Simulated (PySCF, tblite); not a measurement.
**C6H11PSeSi: geometry, infrared bands and NMR shifts**

What infrared bands and NMR shifts should C6H11PSeSi (`C#CC[P@@]1(=[Se])CC[C@H]1[SiH3]`) show?

The runs use tblite 0.8.0 and PySCF 2.14.0, with density-fitted response routines of our own; the level of theory stands in each step. All values are computed, except where a source is named. Atoms count from 0, in the outputs and in this text.

### 1 Starting geometry

20 atoms, charge 0, multiplicity 1; geometry from: force field or distance geometry start.

Bonds of the start (Å): C0–C1 1.23, C1–C2 1.45, C2–P3 1.79, P3–Se4 2.00, P3–C5 1.82, C5–C6 1.51, C6–C7 1.51, C7–Si8 1.85, C7–P3 1.80, C0–H9 1.04, C2–H10 1.12, C2–H11 1.12, C5–H12 1.10, C5–H13 1.10, C6–H14 1.12, C6–H15 1.12, C7–H16 1.11, Si8–H17 1.46, Si8–H18 1.48, Si8–H19 1.47.

### 2 Optimising the geometry with GFN2-xTB

Job settings and geometry (Å):

```
{"job": {"kind": "relax", "xc": "GFN2-xTB", "basis": "xTB"}, "charge": 0, "multiplicity": 1}
C      3.726000     0.303200    -0.081700
C      2.574700     0.705700    -0.257800
C      1.225700     1.183500    -0.466400
P      0.248600    -0.177700    -1.105300
Se     0.251000    -0.576500    -3.064500
C      0.355000    -1.587800     0.048000
C     -0.820400    -1.104200     0.860100
C     -1.373700    -0.414300    -0.368300
Si    -2.333900     1.110900     0.029400
H      4.706400    -0.030200     0.055900
H      0.794900     1.614200     0.477500
H      1.279200     1.968100    -1.263100
H      0.129000    -2.574900    -0.378000
H      1.272600    -1.589500     0.655600
H     -0.557900    -0.407000     1.692400
H     -1.527800    -1.902500     1.194700
H     -2.017100    -1.101700    -0.962400
H     -1.583000     2.081600     0.822000
H     -3.493300     0.695300     0.849400
H     -2.861000     1.814500    -1.150100
```

Command:

```sh
$ OMP_NUM_THREADS=1 python probes_run.py task.json out
```

One launch serves the whole session: the jobs run in the order shown.

What it wrote:

```text
step      E/eV     max force
  0    -701.82286    3.749
  1    -701.88462   11.178
  2    -702.40331    1.980
  3    -702.51505    0.966
  4    -702.59623    0.566
  5    -702.63363    0.423
  6    -702.65545    0.337
  7    -702.67037    0.211
  8    -702.67987    0.214
  9    -702.68968    0.218
 10    -702.69933    0.222
 11    -702.70675    0.203
 12    -702.71120    0.142
 13    -702.71468    0.183
 14    -702.71833    0.196
 15    -702.72180    0.151
 16    -702.72449    0.115
 17    -702.72622    0.082
 18    -702.72731    0.063
 19    -702.72818    0.058
 20    -702.72906    0.079
 21    -702.72984    0.068
 22    -702.73037    0.046
 23    -702.73071    0.047
 24    -702.73102    0.043
 25    -702.73142    0.051
 26    -702.73188    0.050
 27    -702.73227    0.042
 28    -702.73253    0.030
 29    -702.73274    0.032
 30    -702.73299    0.037
 31    -702.73324    0.040
 32    -702.73346    0.039
 33    -702.73366    0.033
 34    -702.73391    0.042
 35    -702.73421    0.049
 36    -702.73450    0.037
 37    -702.73471    0.026
 38    -702.73490    0.030
 39    -702.73512    0.041
 40    -702.73538    0.043
 41    -702.73562    0.038
 42    -702.73584    0.040
 43    -702.73609    0.053
 44    -702.73640    0.049
 45    -702.73670    0.039
 46    -702.73690    0.033
 47    -702.73704    0.029
 48    -702.73720    0.034
 49    -702.73741    0.043
 50    -702.73764    0.039
 51    -702.73784    0.037
 52    -702.73804    0.052
 53    -702.73830    0.055
 54    -702.73859    0.045
 55    -702.73884    0.033
 56    -702.73902    0.035
 57    -702.73923    0.043
 58    -702.73955    0.053
 59    -702.74001    0.069
 60    -702.74044    0.054
 61    -702.74070    0.036
 62    -702.74089    0.044
 63    -702.74113    0.052
 64    -702.74154    0.077
 65    -702.74215    0.086
 66    -702.74285    0.065
 67    -702.74354    0.057
 68    -702.74415    0.066
 69    -702.74471    0.059
 70    -702.74513    0.048
 71    -702.74531    0.107
 72    -702.74577    0.045
 73    -702.74604    0.030
 74    -702.74633    0.026
 75    -702.74657    0.038
 76    -702.74682    0.039
 77    -702.74704    0.027
 78    -702.74723    0.029
 79    -702.74737    0.024
 80    -702.74750    0.026
 81    -702.74763    0.025
 82    -702.74779    0.030
 83    -702.74797    0.035
 84    -702.74815    0.026
 85    -702.74828    0.026
 86    -702.74839    0.026
 87    -702.74850    0.028
 88    -702.74861    0.029
 89    -702.74870    0.020
 90    -702.74876    0.019
 91    -702.74881    0.019
 92    -702.74887    0.018
 93    -702.74897    0.023
 94    -702.74908    0.023
 95    -702.74918    0.022
 96    -702.74924    0.017
 97    -702.74926    0.012
 98    -702.74928    0.011
 99    -702.74930    0.014
100    -702.74932    0.015
101    -702.74934    0.012
102    -702.74935    0.010
```

Relaxation path: (not every step is listed)

```csv
step,energy from step 0 (eV),largest force (eV/Å)
0,0.0000,3.7494
1,-0.0618,11.1775
2,-0.5805,1.9797
3,-0.6922,0.9655
4,-0.7734,0.5661
5,-0.8108,0.4229
6,-0.8326,0.3366
7,-0.8475,0.2112
8,-0.8570,0.2137
16,-0.9016,0.1148
24,-0.9082,0.0427
32,-0.9106,0.0391
40,-0.9125,0.0428
48,-0.9143,0.0338
56,-0.9162,0.0348
64,-0.9187,0.0773
72,-0.9229,0.0455
80,-0.9246,0.0256
88,-0.9257,0.0287
96,-0.9264,0.0170
97,-0.9264,0.0117
98,-0.9264,0.0114
99,-0.9264,0.0142
100,-0.9265,0.0149
101,-0.9265,0.0116
102,-0.9265,0.0097
```

Distances of close pairs at the start and the end, largest changes first:

```csv
bond,before (Å),after (Å),change (Å)
P3–Se4,1.999,2.083,+0.084
P3–C7,1.797,1.862,+0.065
C2–P3,1.793,1.853,+0.059
C7–Si8,1.846,1.899,+0.054
C0–C1,1.232,1.197,-0.035
P3–C5,1.825,1.858,+0.034
C5–C6,1.508,1.540,+0.031
C2–H10,1.123,1.093,-0.031
```

The final coordinates are the input of the step that follows.

### 3 Harmonic vibrations with GFN2-xTB

Job settings and geometry (Å):

```
{"job": {"kind": "ir", "xc": "GFN2-xTB", "basis": "xTB"}, "charge": 0, "multiplicity": 1}
C      3.718234     0.448913    -0.411847
C      2.569985     0.787032    -0.390152
C      1.165783     1.120552    -0.376587
P      0.255865    -0.339974    -1.063122
Se     0.582252    -0.703570    -3.088190
C      0.404661    -1.663961     0.232363
C     -0.915111    -1.192207     0.869869
C     -1.448905    -0.357641    -0.313246
Si    -2.366567     1.271288     0.021181
H      4.733886     0.187760    -0.432656
H      0.823784     1.336299     0.638465
H      0.966775     1.976257    -1.029364
H      0.318370    -2.647786    -0.231104
H      1.289109    -1.644398     0.867866
H     -0.726752    -0.567201     1.743637
H     -1.578307    -2.002855     1.170607
H     -2.050078    -0.988441    -0.976071
H     -1.644216     2.000275     1.070447
H     -3.707078     0.936289     0.496234
H     -2.396838     2.054049    -1.211063
```

What it wrote:

```text
mode    cm-1     km/mol
  1      36.4      0.44
  2      58.3      0.28
  3      73.1      1.70
  4      88.5      0.03
  5     111.7      2.23
  6     128.4      0.33
  7     163.8      1.41
  8     197.2      1.24
  9     232.2      2.75
 10     288.2      0.99
 11     292.3      0.34
 12     344.6      0.41
 13     405.6      7.00
 14     494.8      9.72
 15     534.2     21.99
 16     581.7     70.96
 17     633.5     38.63
 18     642.1     56.00
 19     654.8     80.32
 20     694.6     39.70
 21     726.3     62.24
 22     748.4     15.98
 23     759.6    207.92
 24     775.6    227.47
 25     796.6    302.33
 26     803.8    135.82
 27     859.6     75.17
 28     905.2     71.23
 29     991.8      8.72
 30     997.1      5.99
 31    1011.4      1.07
 32    1048.1     15.04
 33    1072.6      4.03
 34    1093.5     53.27
 35    1140.5      9.80
 36    1156.4     23.70
 37    1191.3      4.66
 38    1215.1      5.00
 39    1271.9      2.73
 40    1372.1      4.50
 41    1425.0      1.84
 42    1493.1      0.77
 43    2233.5    253.88
 44    2284.6     13.05
 45    2292.8    229.71
 46    2303.6    280.24
 47    2917.4     15.72
 48    2929.3      6.20
 49    2939.7     12.49
 50    2971.3      2.64
 51    2981.9     21.50
 52    2988.1     29.42
 53    2996.4     34.36
 54    3399.3     13.54
```

The strongest bands and the atoms that carry them (share of the mass-weighted mode):

```csv
cm⁻¹,km/mol,atoms
655,80.3,"H9 32 %, P3 18 %, C7 15 %"
760,207.9,"H19 46 %, H18 41 %"
776,227.5,"H17 47 %, H19 31 %"
797,302.3,"H17 39 %, H18 32 %"
804,135.8,"H10 16 %, C2 15 %, H11 15 %"
2234,253.9,H17 97 %
2293,229.7,"H18 87 %, H19 11 %"
2304,280.2,H19 86 %
```

### 4 Shielding tensors: PBE0/pcSseg-1

Same as in step 3 but for these lines:

```diff
@@ -1,2 +1,2 @@
-{"job": {"kind": "ir", "xc": "GFN2-xTB", "basis": "xTB"}, "charge": 0, "multiplicity": 1}
+{"job": {"kind": "nmr", "xc": "PBE0", "basis": "pcSseg-1"}, "charge": 0, "multiplicity": 1}
 C      3.718234     0.448913    -0.411847
```

Level: GIAO PBE0/pcSseg-1 NMR shielding, non-relativistic, gas phase.

What it wrote:

```text
coarse grid: 78432 points
cycle   1  E = -3266.3841639146  dE =  1.933e-01  |g| = 7.761e-01  |ddm| = 4.526e+00
cycle   2  E = -3266.3612383187  dE =  2.293e-02  |g| = 6.145e-01  |ddm| = 1.642e+00
cycle   3  E = -3266.4288971786  dE = -6.766e-02  |g| = 3.374e-01  |ddm| = 1.253e+00
cycle   4  E = -3266.4573538751  dE = -2.846e-02  |g| = 9.182e-02  |ddm| = 4.466e-01
cycle   5  E = -3266.4591229983  dE = -1.769e-03  |g| = 3.346e-02  |ddm| = 8.458e-02
cycle   6  E = -3266.4593670829  dE = -2.441e-04  |g| = 6.814e-03  |ddm| = 3.365e-02
cycle   7  E = -3266.4593781514  dE = -1.107e-05  |g| = 2.609e-03  |ddm| = 1.323e-02
cycle   8  E = -3266.4593801589  dE = -2.008e-06  |g| = 6.304e-04  |ddm| = 4.635e-03
final grid: 163272 points
cycle   9  E = -3266.4594217165  dE = -5.618e-08  |g| = 7.605e-04  |ddm| = 3.858e-03
cycle  10  E = -3266.4594215497  dE =  1.668e-07  |g| = 1.097e-03  |ddm| = 2.347e-03
cycle  11  E = -3266.4594218648  dE = -3.151e-07  |g| = 1.681e-04  |ddm| = 1.415e-03
cycle  12  E = -3266.4594218719  dE = -7.180e-09  |g| = 3.578e-05  |ddm| = 1.708e-04
cycle  13  E = -3266.4594218722  dE = -2.938e-10  |g| = 9.403e-06  |ddm| = 3.599e-05
converged SCF energy = -3266.4594218722

GIAO shielding tensors (ppm)
atom      isotropic    diamagn.    paramagn.     s11        s22        s33       span
  0 C      106.314     256.966    -150.652     29.874     33.289    255.779    225.905
  1 C      106.601     257.527    -150.927     12.581     16.382    290.838    278.258
  2 C      159.432     256.275     -96.843    145.561    156.680    176.056     30.495
  3 P      253.447     963.344    -709.897    128.480    207.774    424.089    295.609
  4 Se    1936.581    3000.045   -1063.464   1793.234   1871.650   2144.860    351.625
  5 C      141.149     256.355    -115.206    112.023    133.778    177.647     65.624
  6 C      166.156     250.464     -84.307    157.171    161.024    180.274     23.103
  7 C      146.747     262.497    -115.750    119.709    134.608    185.923     66.214
  8 Si     423.835     879.448    -455.613    385.026    423.873    462.605     77.578
  9 H       30.136      33.640      -3.504     24.394     24.895     41.119     16.725
 10 H       28.477      31.508      -3.031     22.788     28.758     33.886     11.098
 11 H       29.005      27.787       1.219     25.090     28.130     33.795      8.705
 12 H       28.857      31.786      -2.929     25.444     28.274     32.853      7.409
 13 H       28.591      31.686      -3.095     24.852     27.126     33.795      8.943
 14 H       29.871      32.195      -2.324     26.718     27.968     34.927      8.209
 15 H       29.317      30.486      -1.169     25.027     25.944     36.981     11.954
 16 H       29.152      33.156      -4.003     26.847     28.727     31.882      5.035
 17 H       28.033      28.783      -0.750     24.160     27.884     32.055      7.896
 18 H       27.772      28.182      -0.410     23.858     25.260     34.198     10.339
 19 H       27.667      28.358      -0.691     23.862     26.466     32.673      8.811
```

It took 73 s on 1 thread of Arm Neoverse V1, shared host; peak memory 1.1 GiB.

The references, computed at this level on geometries of the same kind, shield at (ppm): ¹H TMS 31.72, ¹³C TMS 186.9, ²⁹Si TMS 349.2, ³¹P H3PO4 318.4, ⁷⁷Se Me2Se 1758. Their shielding less the atom's gives the shift. The references are single molecules in the gas phase, so shifts against H2O, NH3, PH3, H3PO4 or CFCl3 are not on the usual liquid scales and can be off by tens of ppm. Atoms listed in one row are averaged.

```csv
atoms,environment,σ (ppm),δ (ppm)
C0,terminal alkyne carbon,106.3,80.6
C1,alkyne carbon,106.6,80.3
C5,sp3 CH2 bonded to P,141.1,45.8
C7,sp3 CH bonded to P and Si,146.7,40.2
C2,propargylic sp3 CH2 bonded to P,159.4,27.5
C6,sp3 CH2 in a ring,166.2,20.8
"H17, H18, H19",hydrogen on a silicon bonded to C,27.82,3.89
H10,hydrogen on a propargylic sp3 CH2 bonded to P,28.48,3.24
H13,hydrogen on an sp3 CH2 bonded to P,28.59,3.13
H12,hydrogen on an sp3 CH2 bonded to P,28.86,2.86
H11,hydrogen on a propargylic sp3 CH2 bonded to P,29.01,2.71
H16,hydrogen on an sp3 CH bonded to P and Si,29.15,2.56
H15,hydrogen on an sp3 CH2 in a ring,29.32,2.40
H14,hydrogen on an sp3 CH2 in a ring,29.87,1.85
H9,hydrogen on a terminal alkyne carbon,30.14,1.58
P3,"phosphorus bonded to 3 C, Se, in a 4-membered ring",253.4,64.9
Se4,selenium bonded to P,1937,-178
Si8,"silicon bonded to C, 3 H",423.8,-74.7
```

Charges from the same density, by scheme (e):

```csv
atoms,Mulliken,IAO,Hirshfeld,ESP fit
C0,-0.33,-0.23,-0.11,-0.45
C1,0.18,-0.03,-0.05,0.14
C2,-0.29,-0.48,-0.09,-0.46
P3,0.47,0.99,0.32,-0.05
Se4,-0.38,-0.52,-0.30,-0.24
C5,-0.34,-0.48,-0.11,-0.01
C6,-0.15,-0.26,-0.07,-0.19
C7,-0.70,-0.60,-0.15,-0.16
Si8,0.55,0.59,0.31,0.28
```

Mayer bond orders: C0–C1 2.51, C1–C2 1.12, C2–P3 0.89, P3–Se4 1.66, P3–C5 0.91, C5–C6 1.00, C6–C7 0.98, C7–Si8 0.85, C7–P3 0.86.

Ring of atoms P3, C5, C6, C7: NICS(0) -1.2, NICS(1) -1.2, NICS(1)zz 4.0 ppm (means of both faces).

### 5 Summary of results

| quantity | value |
| --- | --- |
| strongest single infrared mode (GFN2-xTB) | 797 cm⁻¹, 302 km/mol |
| zero-point energy (GFN2-xTB) | 89.7 kcal/mol |
| ¹³C shifts against TMS (PBE0/pcSseg-1) | 80.6, 80.3, 45.8, 40.2, 27.5, 20.8 ppm |
| ¹H shifts against TMS (PBE0/pcSseg-1, means over atoms taken as alike) | 3.89, 3.24, 3.13, 2.86, 2.71, 2.56, 2.40, 1.85, 1.58 ppm |
| ³¹P shifts against H3PO4 (PBE0/pcSseg-1) | 64.9 ppm |
| ⁷⁷Se shifts against Me2Se (PBE0/pcSseg-1) | -178 ppm |
| ²⁹Si shifts against TMS (PBE0/pcSseg-1) | -74.7 ppm |

In words: Relaxing lowered the energy by 0.926 eV in 102 steps; the close pair that moved most is P3–Se4, from 1.999 to 2.083 Å. All 54 modes are real, so the xTB geometry is a minimum. The strongest single mode, at 797 cm⁻¹, moves mainly H17 and H18. GFN2-xTB is a fitted tight-binding method: band positions and strengths are rough. Its intensities can rank the bands wrongly. At PBE0/pcSseg-1: The largest span, 352 ppm, is at Se4, where the paramagnetic term is -1063 ppm. Spin-orbit coupling is left out, which matters for shieldings and couplings at and beside the heavy atoms.
